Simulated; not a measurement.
# PtC2: the cost of one run

Program: an electronic-structure code. Level of theory: DFT r2SCAN, scalar-relativistic, plane waves, PAW. These are calculated values, not measurements.

The COD entry's cell or inner coordinates are ideal or old and differ from later refinements, so a difference from it is no clean test against experiment.

1 further run of the same task is left out (set aside as unsound or not needed). Runs told in other sessions of the task aren't counted.

**1. The system as given**

The structure is cubic, space group Fm-3m (No. 225). Conventional cell: a = 6.480 Å, b = 6.480 Å, c = 6.480 Å, α = 90.00°, β = 90.00°, γ = 90.00°. Sn (site symmetry -43m) has 4 Pt at 2.81 Å in its first shell of neighbours. Around Pt (site symmetry m-3m) lie 8 Sn at 2.81 Å.

Structure file:

```
Sn Pt
1.0
     0.00000    3.24019    3.24019
     3.24019    0.00000    3.24019
     3.24019    3.24019    0.00000
Sn Pt
2 1
Direct
  0.25000 0.25000 0.25000
  0.75000 0.75000 0.75000
  0.00000 0.00000 0.00000
```

This cell was relaxed beforehand with the same method: volume 22.68 Å³/atom, gap on the mesh none (metal).

**2. Sn → C: the starting cell**

PtC2 starts from the relaxed positions of Sn2Pt, with all lengths scaled by 0.788, a guess from tabulated radii.

**3. A first look at the start (PtC2)**

The input, input.yaml:

```yaml
crystal:
  lattice:
    - [0.0, 2.5529876253, 2.5529876253]
    - [2.5529876253, 0.0, 2.5529876253]
    - [2.5529876253, 2.5529876253, 0.0]
  atoms:
    - { symbol: C, position: [0.25, 0.25, 0.25] }
    - { symbol: C, position: [0.75, 0.75, 0.75] }
    - { symbol: Pt, position: [0.0, 0.0, 0.0] }
basis:
  ecutwfc: 500
kpoints:
  mp_grid: { grid: [6, 6, 6] }
hamiltonian:
  xc: r2scan
scf:
  occupations: { method: gaussian, width: 0.1 }
output:
  forces: true
  stress: true
  eigenvalues: true
```

Run with:

```console
> dft run input.yaml --threads 1 --pin off --max-ram 2560MiB --backend cpu --events-out ev --progress --plain --runs-dir out
```

What time and memory should one allow on 1 thread of Arm Neoverse V1, shared host?

About 3 s, with a peak of 0.35 GiB.
